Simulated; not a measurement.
**ThTe (zincblende): a single-point run**

Aim: a sound single-point run of ThTe (zincblende). The structure is shown as the input types it.

Program: an electronic-structure code. Level of theory: DFT PBE, scalar-relativistic, plane waves, PAW. These are calculated values, not measurements.

## (1) The system as given

The structure is cubic, space group F-43m (No. 216). Conventional cell: a = 7.076 Å, b = 7.076 Å, c = 7.076 Å, α = 90.00°, β = 90.00°, γ = 90.00°. Th (site symmetry -43m) has 4 Te at 3.06 Å as nearest neighbours. Te (site symmetry -43m) is surrounded by 4 Th at 3.06 Å.

Coordinates:

```xyz
2
Lattice="0.0000 3.5382 3.5382 3.5382 0.0000 3.5382 3.5382 3.5382 0.0000" Properties=species:S:1:pos:R:3 pbc="T T T"
Th    0.0000    0.0000    0.0000
Te    1.7691    1.7691    1.7691
```

## (2) Running it

input.yaml reads:

```yaml
crystal:
  lattice:
    - [0.0, 3.5382096368, 3.5382096368]
    - [3.5382096368, 0.0, 3.5382096368]
    - [3.5382096368, 3.5382096368, 0.0]
  atoms:
    - { symbol: Th, position: [0.0, 0.0, 0.0], spin: 2.0 }
    - { symbol: Te, position: [0.25, 0.25, 0.25] }
basis:
  ecutwfc: 420
  ecutrho_ratio: 4
kpoints:
  mp_grid: { grid: [8, 8, 8] }
hamiltonian:
  xc: pbe
scf:
  occupations: { method: gaussian, width: 0.05 }
  max_iter: 75
output:
  forces: true
  stress: true
```

Run with:

```console
$ dft run input.yaml --threads 2 --pin off --max-ram 3072MiB --backend cpu --events-out ev --progress --plain --runs-dir out
```

**Question.** How will this run end, and is anything wrong with its input?

The program refused the input before any cycle. It says: «inconsistent input (magnetization.spin_polarized): false but per-atom `spin:`, `per_species`, `initial_magnetization`, `magnetic_field`, or `spin_locking` is set»

Starting moments are given, but spin polarisation is off.

What to do: make the spin settings agree.

The run behind this (2 atoms in its input) lasted 0.02 s of wall time on 2 threads of Intel Xeon 6975P-C (Granite Rapids). The host was shared, so the time is rough. The program was a development build.
